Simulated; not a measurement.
# ZrIn3: the cost of one run

Method: DFT PBEsol, scalar-relativistic, plane waves, PAW.

1 further run of the same task is left out (set aside as unsound or not needed). Runs told in other sessions of the task aren't counted.

## Step 1: Starting point

Symmetry: I4/mmm, No. 139, tetragonal system. The conventional cell has a = 3.862 Å, b = 3.862 Å, c = 9.038 Å, α = 90.00°, β = 90.00°, γ = 90.00°. Zr (site symmetry 4/mmm) has 12 Ga at 2.73 to 2.97 Å in its first shell of neighbours. Around Ga (site symmetry 4/mmm) lie 4 Zr at 2.73 Å and 8 Ga at 2.97 Å. Ga (site symmetry -4m2) is surrounded by 8 Ga at 2.73 to 2.97 Å and 4 Zr at 2.97 Å.

As a file:

```cif
data_structure
_symmetry_space_group_name_H-M 'P 1'
_symmetry_Int_Tables_number 1
_cell_length_a 5.2799
_cell_length_b 5.2799
_cell_length_c 5.2799
_cell_angle_alpha 137.097
_cell_angle_beta 137.097
_cell_angle_gamma 62.288
_cell_volume 67.39
loop_
_atom_site_label
_atom_site_type_symbol
_atom_site_fract_x
_atom_site_fract_y
_atom_site_fract_z
_atom_site_occupancy
Zr1 Zr 0.00000 0.00000 0.00000 1
Ga1 Ga 0.50000 0.50000 0.00000 1
Ga2 Ga 0.75000 0.25000 0.50000 1
Ga3 Ga 0.25000 0.75000 0.50000 1
```

It is the result of an earlier relaxation at this level (volume 16.85 Å³/atom; gap on the mesh: none (metal)).

## Step 2: Ga → In: the starting cell

ZrIn3 starts from the relaxed positions of ZrGa3, with all lengths scaled by 1.074, a guess from tabulated radii.

## Step 3: A first look at the start (ZrIn3)

The input, input.yaml:

```yaml
crystal:
  lattice:
    - [-2.0741810035, 2.0741810035, 4.8542052876]
    - [2.0741810035, -2.0741810035, 4.8542052876]
    - [2.0741810035, 2.0741810035, -4.8542052876]
  atoms:
    - { symbol: Zr, position: [0.0, 0.0, 0.0] }
    - { symbol: In, position: [0.5, 0.5, 0.0] }
    - { symbol: In, position: [0.75, 0.25, 0.5] }
    - { symbol: In, position: [0.25, 0.75, 0.5] }
basis:
  ecutwfc: 420
kpoints:
  mp_grid: { grid: [6, 6, 6] }
hamiltonian:
  xc: pbesol
scf:
  occupations: { method: gaussian, width: 0.1 }
output:
  forces: true
  stress: true
  eigenvalues: true
```

Command:

```
dft run input.yaml --threads 1 --pin off --max-ram 2560MiB --backend cpu --events-out ev --progress --plain --runs-dir out
```

**Question.** How long does this run take on 1 thread of Arm Neoverse V1, shared host, and how much memory does it need?

About 5.2 s, with a peak of 0.4 GiB.
